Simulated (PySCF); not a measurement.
# [Cm(H2O)]3+: other functionals and bases at one geometry

Aim: see how levels, charges and forces of [Cm(H2O)]3+ depend on the level of theory. It is a constructed species; whether it can be made isn't addressed.

Computed with PySCF 2.14.0. Level: several levels, as the steps say, no spin–orbit coupling.

2 further runs of the same task are left out: 1 for a known fault of the program, 1 that didn't finish.

## Step 1: Where the work starts

4 atoms, charge 3, spin multiplicity 8.

Bond lengths: Cm1–O2 2.222 Å, O2–H3 1.001 Å, O2–H4 1.001 Å. Angles: Cm1–O2–H3 128.6°, Cm1–O2–H4 128.6°, H3–O2–H4 102.8°.

As a file:

| atom | x (Å) | y (Å) | z (Å) |
| --- | --- | --- | --- |
| Cm1 | 0.0000 | 0.0000 | 0.0248 |
| O2 | 0.0000 | 0.0000 | 2.2470 |
| H3 | 0.7825 | 0.0000 | 2.8718 |
| H4 | -0.7825 | 0.0000 | 2.8718 |

Formal oxidation states: Cm +3. An earlier session relaxed this geometry at PBE0, Cm Stuttgart RSC 1997 with ECP60, O def2-SVP, H def2-SVP (octet, point group C2v).

At PBE0 on the finer grid: E = -713.974510 Eh, HOMO -28.05 eV, LUMO -22.28 eV (over both spins), ⟨S²⟩ = 15.756, Mulliken charge on Cm1 +2.58 e, largest force component 0.006 eV/Å. 

Levels to run: B3LYP; HF; wB97X; CAM-B3LYP; PBE0, TZVP; PBE0, x2c-SVP. Hardware: 4 threads of Arm Neoverse V1, shared host.

## Step 2: B3LYP

run.py (the lines that set the calculation) reads:

```python
mol = gto.M(atom='''
Cm     0.00000     0.00000     0.02479
O      0.00000     0.00000     2.24700
H      0.78247     0.00000     2.87178
H     -0.78247     0.00000     2.87178''',
    basis={'Cm': 'Stuttgart RSC 1997', 'O': 'def2-SVP', 'H': 'def2-SVP'},
    ecp={'Cm': 'Stuttgart RSC 1997'},
    charge=3, spin=7)
mf = dft.UKS(mol, xc='B3LYP')
mf.grids.atom_grid = (75, 302)  # f atoms: unpruned, at least (60, 302)
mf = mf.density_fit()  # fitting sets: Cm AutoAux, O def2-universal-JKFIT, H def2-universal-JKFIT
mf.conv_tol = 1e-08; mf.max_cycle = 55
mf.kernel(dm0)  # dm0: the density of the relaxed state
```

On the command line:

```sh
OMP_NUM_THREADS=4 python run.py
```

The program printed:

```text
init E= -714.133355605435
  HOMO = -1.01992042527  LUMO = -0.839090062097  gap/eV = 4.92064
cycle= 1 E= -714.134076263873  delta_E= -0.000721  |g|= 0.0166  |ddm|= 0.308
  HOMO = -1.01609590007  LUMO = -0.846731899949  gap/eV = 4.60863
cycle= 2 E= -714.133892140889  delta_E= 0.000184  |g|= 0.0294  |ddm|= 0.0486
  HOMO = -1.02135897367  LUMO = -0.843357408389  gap/eV = 4.84367
cycle= 3 E= -714.134168279459  delta_E= -0.000276  |g|= 0.00154  |ddm|= 0.0552
  HOMO = -1.02094871656  LUMO = -0.84306748171  gap/eV = 4.84039
cycle= 4 E= -714.134168961145  delta_E= -6.82e-07  |g|= 0.000903  |ddm|= 0.00508
  HOMO = -1.02115074432  LUMO = -0.843136029255  gap/eV = 4.84403
cycle= 5 E= -714.134169252284  delta_E= -2.91e-07  |g|= 0.000154  |ddm|= 0.00368
  HOMO = -1.02121354583  LUMO = -0.843082903225  gap/eV = 4.84718
cycle= 6 E= -714.134169280611  delta_E= -2.83e-08  |g|= 6.48e-05  |ddm|= 0.000544
  HOMO = -1.02124010166  LUMO = -0.843092401146  gap/eV = 4.84765
cycle= 7 E= -714.134169283968  delta_E= -3.36e-09  |g|= 2.71e-05  |ddm|= 0.000223
  HOMO = -1.02123772824  LUMO = -0.843088713291  gap/eV = 4.84768
Extra cycle  E= -714.134169284114  delta_E= -1.46e-10  |g|= 2.67e-05  |ddm|= 0.00014
converged SCF energy = -714.134169284114  <S^2> = 15.755501  2S+1 = 8.0013752
```

It took 4.8 s on 4 threads of Arm Neoverse V1, shared host.

Read off: E = -714.134169 Eh, HOMO -27.79 eV, LUMO -22.94 eV (over both spins), ⟨S²⟩ = 15.756, Mulliken charge on Cm1 +2.55 e, largest force component 0.204 eV/Å. 

## Step 3: HF

run.py (the lines that set the calculation): that of step 2 with these lines changed.

```diff
@@ -8,4 +8,3 @@
     charge=3, spin=7)
-mf = dft.UKS(mol, xc='B3LYP')
-mf.grids.atom_grid = (75, 302)  # f atoms: unpruned, at least (60, 302)
+mf = scf.UHF(mol)
 mf = mf.density_fit()  # fitting sets: Cm AutoAux, O def2-universal-JKFIT, H def2-universal-JKFIT
```

On the command line:

```sh
OMP_NUM_THREADS=4 python run.py
```

The program printed:

```text
init E= -711.817347433426
  HOMO = -1.20051995606  LUMO = -0.603946703847  gap/eV = 16.23359
cycle= 1 E= -711.838244028045  delta_E= -0.0209  |g|= 0.0518  |ddm|= 2.86
  HOMO = -1.1857386977  LUMO = -0.608741336756  gap/eV = 15.70090
cycle= 2 E= -711.839581442476  delta_E= -0.00134  |g|= 0.015  |ddm|= 0.371
  HOMO = -1.1898141643  LUMO = -0.610165569675  gap/eV = 15.77304
cycle= 3 E= -711.839723785022  delta_E= -0.000142  |g|= 0.00907  |ddm|= 0.0628
  HOMO = -1.18698337414  LUMO = -0.610397558909  gap/eV = 15.68970
cycle= 4 E= -711.8397523379  delta_E= -2.86e-05  |g|= 0.00129  |ddm|= 0.041
  HOMO = -1.18696938779  LUMO = -0.610524576111  gap/eV = 15.68586
cycle= 5 E= -711.839754382446  delta_E= -2.04e-06  |g|= 0.000503  |ddm|= 0.00521
  HOMO = -1.18690173027  LUMO = -0.610526101539  gap/eV = 15.68398
cycle= 6 E= -711.839754660226  delta_E= -2.78e-07  |g|= 0.000251  |ddm|= 0.0012
  HOMO = -1.18679078958  LUMO = -0.610523733419  gap/eV = 15.68103
cycle= 7 E= -711.839754750944  delta_E= -9.07e-08  |g|= 9.23e-05  |ddm|= 0.000626
  HOMO = -1.18676266681  LUMO = -0.610522000511  gap/eV = 15.68031
cycle= 8 E= -711.839754764776  delta_E= -1.38e-08  |g|= 4.13e-05  |ddm|= 0.000272
  HOMO = -1.18673412459  LUMO = -0.610521793068  gap/eV = 15.67954
cycle= 9 E= -711.839754766898  delta_E= -2.12e-09  |g|= 1.88e-05  |ddm|= 0.000124
  HOMO = -1.18673845688  LUMO = -0.610521344672  gap/eV = 15.67967
Extra cycle  E= -711.839754767168  delta_E= -2.7e-10  |g|= 1.2e-05  |ddm|= 5.88e-05
converged SCF energy = -711.839754767168  <S^2> = 15.760875  2S+1 = 8.0027184
```

Run time: 2.7 s. Hardware: 4 threads of Arm Neoverse V1, shared host.

Result: E = -711.839755 Eh, HOMO -32.29 eV, LUMO -17.09 eV (over both spins), ⟨S²⟩ = 15.761, Mulliken charge on Cm1 +2.71 e, largest force component 1.915 eV/Å. 

## Step 4: wB97X

run.py (the lines that set the calculation): that of step 3 with these lines changed.

```diff
@@ -8,3 +8,4 @@
     charge=3, spin=7)
-mf = scf.UHF(mol)
+mf = dft.UKS(mol, xc='WB97X')
+mf.grids.atom_grid = (75, 302)  # f atoms: unpruned, at least (60, 302)
 mf = mf.density_fit()  # fitting sets: Cm AutoAux, O def2-universal-JKFIT, H def2-universal-JKFIT
```

On the command line:

```sh
OMP_NUM_THREADS=4 python run.py
```

The program printed:

```text
init E= -714.026132155165
  HOMO = -1.1244250803  LUMO = -0.720947979626  gap/eV = 10.97917
cycle= 1 E= -714.02713836591  delta_E= -0.00101  |g|= 0.0172  |ddm|=  1.5
  HOMO = -1.11740153311  LUMO = -0.718942026186  gap/eV = 10.84264
cycle= 2 E= -714.027187537292  delta_E= -4.92e-05  |g|= 0.0135  |ddm|= 0.159
  HOMO = -1.12118565915  LUMO = -0.721249669166  gap/eV = 10.88281
cycle= 3 E= -714.027233222  delta_E= -4.57e-05  |g|= 0.00214  |ddm|= 0.08
  HOMO = -1.1203531367  LUMO = -0.721370170304  gap/eV = 10.85688
cycle= 4 E= -714.027236027089  delta_E= -2.81e-06  |g|= 0.0011  |ddm|= 0.00854
  HOMO = -1.12061588272  LUMO = -0.721210997981  gap/eV = 10.86836
cycle= 5 E= -714.027236571399  delta_E= -5.44e-07  |g|= 0.000254  |ddm|= 0.00545
  HOMO = -1.120596194  LUMO = -0.721300419466  gap/eV = 10.86539
cycle= 6 E= -714.027236653732  delta_E= -8.23e-08  |g|= 9.46e-05  |ddm|= 0.00092
  HOMO = -1.12060441573  LUMO = -0.721295260331  gap/eV = 10.86576
cycle= 7 E= -714.02723666222  delta_E= -8.49e-09  |g|= 2.67e-05  |ddm|= 0.000353
  HOMO = -1.12060386185  LUMO = -0.721293655607  gap/eV = 10.86578
Extra cycle  E= -714.02723666291  delta_E= -6.89e-10  |g|= 1.55e-05  |ddm|= 7.3e-05
converged SCF energy = -714.02723666291  <S^2> = 15.756975  2S+1 = 8.0017435
```

Run time: 6.2 s. Hardware: 4 threads of Arm Neoverse V1, shared host.

Result: E = -714.027237 Eh, HOMO -30.49 eV, LUMO -19.63 eV (over both spins), ⟨S²⟩ = 15.757, Mulliken charge on Cm1 +2.58 e, largest force component 0.293 eV/Å. 

## Step 5: CAM-B3LYP

run.py (the lines that set the calculation): that of step 4 with these lines changed.

```diff
@@ -8,3 +8,3 @@
     charge=3, spin=7)
-mf = dft.UKS(mol, xc='WB97X')
+mf = dft.UKS(mol, xc='CAMB3LYP')
 mf.grids.atom_grid = (75, 302)  # f atoms: unpruned, at least (60, 302)
```

On the command line:

```sh
OMP_NUM_THREADS=4 python run.py
```

The program printed:

```text
init E= -713.981818399056
  HOMO = -1.08646026407  LUMO = -0.762318509309  gap/eV = 8.82035
cycle= 1 E= -713.982587296788  delta_E= -0.000769  |g|= 0.0193  |ddm|= 0.158
  HOMO = -1.07818130991  LUMO = -0.771958853986  gap/eV = 8.33274
cycle= 2 E= -713.982496065617  delta_E= 9.12e-05  |g|= 0.0264  |ddm|= 0.0396
  HOMO = -1.08454254764  LUMO = -0.768971601495  gap/eV = 8.58712
cycle= 3 E= -713.98271726797  delta_E= -0.000221  |g|= 0.000663  |ddm|= 0.0519
  HOMO = -1.08450701797  LUMO = -0.768787577477  gap/eV = 8.59116
cycle= 4 E= -713.982717586729  delta_E= -3.19e-07  |g|= 0.000534  |ddm|= 0.0024
  HOMO = -1.08459390398  LUMO = -0.76890208344  gap/eV = 8.59041
cycle= 5 E= -713.982717668712  delta_E= -8.2e-08  |g|= 0.00013  |ddm|= 0.00203
  HOMO = -1.08457442644  LUMO = -0.768920697547  gap/eV = 8.58938
cycle= 6 E= -713.982717686801  delta_E= -1.81e-08  |g|= 4.15e-05  |ddm|= 0.000818
  HOMO = -1.08457795738  LUMO = -0.768932922276  gap/eV = 8.58914
cycle= 7 E= -713.982717688276  delta_E= -1.48e-09  |g|= 1.65e-05  |ddm|= 0.000214
  HOMO = -1.08457476144  LUMO = -0.768926433421  gap/eV = 8.58923
Extra cycle  E= -713.98271768843  delta_E= -1.54e-10  |g|= 1.46e-05  |ddm|= 0.000104
converged SCF energy = -713.98271768843  <S^2> = 15.755299  2S+1 = 8.0013245
```

Wall time 6.2 s (4 threads of Arm Neoverse V1, shared host).

Result: E = -713.982718 Eh, HOMO -29.51 eV, LUMO -20.92 eV (over both spins), ⟨S²⟩ = 15.755, Mulliken charge on Cm1 +2.56 e, largest force component 0.095 eV/Å. 

## Step 6: PBE0, TZVP

Basis: Cm Stuttgart RSC 1997 with ECP60, O def2-TZVP, H def2-TZVP. 

run.py (the lines that set the calculation) reads:

```python
mol = gto.M(atom='''
Cm     0.00000     0.00000     0.02479
O      0.00000     0.00000     2.24700
H      0.78247     0.00000     2.87178
H     -0.78247     0.00000     2.87178''',
    basis={'Cm': 'Stuttgart RSC 1997', 'O': 'def2-TZVP', 'H': 'def2-TZVP'},
    ecp={'Cm': 'Stuttgart RSC 1997'},
    charge=3, spin=7)
mf = dft.UKS(mol, xc='PBE0')
mf.grids.atom_grid = (75, 302)  # f atoms: unpruned, at least (60, 302)
mf = mf.density_fit()  # fitting sets: Cm AutoAux, O def2-universal-JKFIT, H def2-universal-JKFIT
mf.conv_tol = 1e-08; mf.max_cycle = 55
mf.kernel(dm0)  # dm0: free metal ions and neutral atoms
```

On the command line:

```sh
OMP_NUM_THREADS=4 python run.py
```

The program printed:

```text
init E= -713.815472155617
  HOMO = -1.12223245089  LUMO = -0.935246409846  gap/eV = 5.08815
cycle= 1 E= -713.952259553914  delta_E= -0.137  |g|= 0.553  |ddm|= 1.44
  HOMO = -0.866419999866  LUMO = -0.777407597637  gap/eV = 2.42215
cycle= 2 E= -713.81959196571  delta_E= 0.133  |g|= 0.822  |ddm|= 0.786
  HOMO = -1.052243883  LUMO = -0.784344574441  gap/eV = 7.28991
cycle= 3 E= -714.056735106182  delta_E= -0.237  |g|= 0.127  |ddm|= 0.579
  HOMO = -1.03128970306  LUMO = -0.822725902025  gap/eV = 5.67531
cycle= 4 E= -714.062287820146  delta_E= -0.00555  |g|= 0.0344  |ddm|= 0.34
  HOMO = -1.02842344158  LUMO = -0.817658993325  gap/eV = 5.73519
cycle= 5 E= -714.062475742244  delta_E= -0.000188  |g|= 0.00524  |ddm|= 0.23
  HOMO = -1.02867130841  LUMO = -0.818452193232  gap/eV = 5.72035
cycle= 6 E= -714.062481340589  delta_E= -5.6e-06  |g|= 0.000973  |ddm|= 0.0261
  HOMO = -1.02901454344  LUMO = -0.818125594553  gap/eV = 5.73858
cycle= 7 E= -714.062481778064  delta_E= -4.37e-07  |g|= 0.000136  |ddm|= 0.00134
  HOMO = -1.02903002074  LUMO = -0.81816625287  gap/eV = 5.73790
cycle= 8 E= -714.062481792778  delta_E= -1.47e-08  |g|= 3.62e-05  |ddm|= 0.000343
  HOMO = -1.02903151699  LUMO = -0.818164020979  gap/eV = 5.73800
cycle= 9 E= -714.062481793601  delta_E= -8.23e-10  |g|= 2.13e-05  |ddm|= 9.68e-05
  HOMO = -1.02903178277  LUMO = -0.818163988098  gap/eV = 5.73800
Extra cycle  E= -714.062481793685  delta_E= -8.44e-11  |g|= 1.97e-05  |ddm|= 6.37e-05
converged SCF energy = -714.062481793685  <S^2> = 15.756205  2S+1 = 8.0015511
```

It took 11 s on 4 threads of Arm Neoverse V1, shared host.

Result: E = -714.062482 Eh, HOMO -28.00 eV, LUMO -22.26 eV (over both spins), ⟨S²⟩ = 15.756, Mulliken charge on Cm1 +2.62 e, largest force component 0.285 eV/Å. 

## Step 7: PBE0, x2c-SVP

Basis: Cm cc-pVDZ-X2C, O x2c-SVPall, H x2c-SVPall. All electrons are treated, with the spin-free X2C Hamiltonian.

run.py (the lines that set the calculation) reads:

```python
mol = gto.M(atom='''
Cm     0.00000     0.00000     0.02479
O      0.00000     0.00000     2.24700
H      0.78247     0.00000     2.87178
H     -0.78247     0.00000     2.87178''',
    basis={'Cm': 'cc-pVDZ-X2C', 'O': 'x2c-SVPall', 'H': 'x2c-SVPall'},
    nucmod='G',
    charge=3, spin=7)
mf = dft.UKS(mol, xc='PBE0')
mf.grids.atom_grid = (99, 590)  # f atoms: unpruned, at least (60, 302)
mf = mf.density_fit()  # fitting sets: Cm AutoAux, O AutoAux, H AutoAux
mf = mf.sfx2c1e()
mf.conv_tol = 1e-08; mf.max_cycle = 55
mf.kernel(dm0)  # dm0: free metal ions and neutral atoms
```

On the command line:

```sh
OMP_NUM_THREADS=4 python run.py
```

The program printed:

```text
init E= -31302.5642304389
  HOMO = -1.11262170726  LUMO = -0.920497699402  gap/eV = 5.22796
cycle= 1 E= -31302.6376316831  delta_E= -0.0734  |g|= 0.518  |ddm|= 1.12
  HOMO = -0.87318900642  LUMO = -0.770037531933  gap/eV = 2.80689
cycle= 2 E= -31302.524759733  delta_E= 0.113  |g|= 0.756  |ddm|= 0.897
  HOMO = -1.04866038307  LUMO = -0.775600450827  gap/eV = 7.43034
cycle= 3 E= -31302.731745129  delta_E= -0.207  |g|= 0.113  |ddm|= 0.604
  HOMO = -1.03034950131  LUMO = -0.810408602745  gap/eV = 5.98490
cycle= 4 E= -31302.7361280362  delta_E= -0.00438  |g|= 0.031  |ddm|= 0.108
  HOMO = -1.02781791044  LUMO = -0.806093794415  gap/eV = 6.03342
cycle= 5 E= -31302.7362824063  delta_E= -0.000154  |g|= 0.00408  |ddm|= 0.0336
  HOMO = -1.02773295142  LUMO = -0.806955277374  gap/eV = 6.00767
cycle= 6 E= -31302.7362856794  delta_E= -3.27e-06  |g|= 0.0014  |ddm|= 0.00421
  HOMO = -1.02798424148  LUMO = -0.806751705299  gap/eV = 6.02004
cycle= 7 E= -31302.7362862349  delta_E= -5.56e-07  |g|= 0.000428  |ddm|= 0.00104
  HOMO = -1.0280710596  LUMO = -0.806688427883  gap/eV = 6.02413
cycle= 8 E= -31302.7362862893  delta_E= -5.44e-08  |g|= 7.91e-05  |ddm|= 0.000402
  HOMO = -1.02807599689  LUMO = -0.806711109553  gap/eV = 6.02365
cycle= 9 E= -31302.736286293  delta_E= -3.69e-09  |g|= 1.42e-05  |ddm|= 0.000127
  HOMO = -1.02807474791  LUMO = -0.806707833878  gap/eV = 6.02370
Extra cycle  E= -31302.7362862932  delta_E= -2.07e-10  |g|= 1.23e-05  |ddm|= 2.9e-05
converged SCF energy = -31302.7362862932  <S^2> = 15.755696  2S+1 = 8.001424
```

It took 25 s on 4 threads of Arm Neoverse V1, shared host.

It gives: E = -31302.736286 Eh, HOMO -27.98 eV, LUMO -21.95 eV (over both spins), ⟨S²⟩ = 15.756, Mulliken charge on Cm1 +2.55 e, largest force component 0.440 eV/Å. 

## Step 8: Results

| level | state | HOMO (eV) | gap (eV) | charge on Cm1 (e) | dipole (D) | largest force (eV/Å) | basis functions | time |
| --- | --- | --- | --- | --- | --- | --- | --- | --- |
| PBE0 (relaxed here) | octet | -28.05 | 5.77 | 2.58 | 4.53 | 0.01 | 111 | 14 s |
| B3LYP | octet | -27.79 | 4.85 | 2.55 | 4.64 | 0.20 | 111 | 4.8 s |
| HF | octet | -32.29 | 15.21 | 2.71 | 3.77 | 1.92 | 111 | 2.7 s |
| wB97X | octet | -30.49 | 10.87 | 2.58 | 4.32 | 0.29 | 111 | 6.2 s |
| CAM-B3LYP | octet | -29.51 | 8.59 | 2.56 | 4.50 | 0.10 | 111 | 6.2 s |
| PBE0, TZVP | octet | -28.00 | 5.74 | 2.62 | 4.57 | 0.29 | 130 | 11 s |
| PBE0, x2c-SVP | octet | -27.98 | 6.02 | 2.55 | 4.44 | 0.44 | 124 | 25 s |

Times are on 4 threads of Arm Neoverse V1, shared host; the first row also made further properties. The dipole of a charged species depends on the origin, so these sizes hold for this origin alone.

In one basis the HOMO–LUMO gap runs from 4.85 eV (B3LYP) to 15.21 eV (HF). The largest leftover force, 1.92 eV/Å with HF, stands at a geometry relaxed at another level. The Mulliken charge on Cm spans +2.55 to +2.71 e over the levels. Total energies of different levels can't be compared. Spin–orbit coupling is left out throughout.
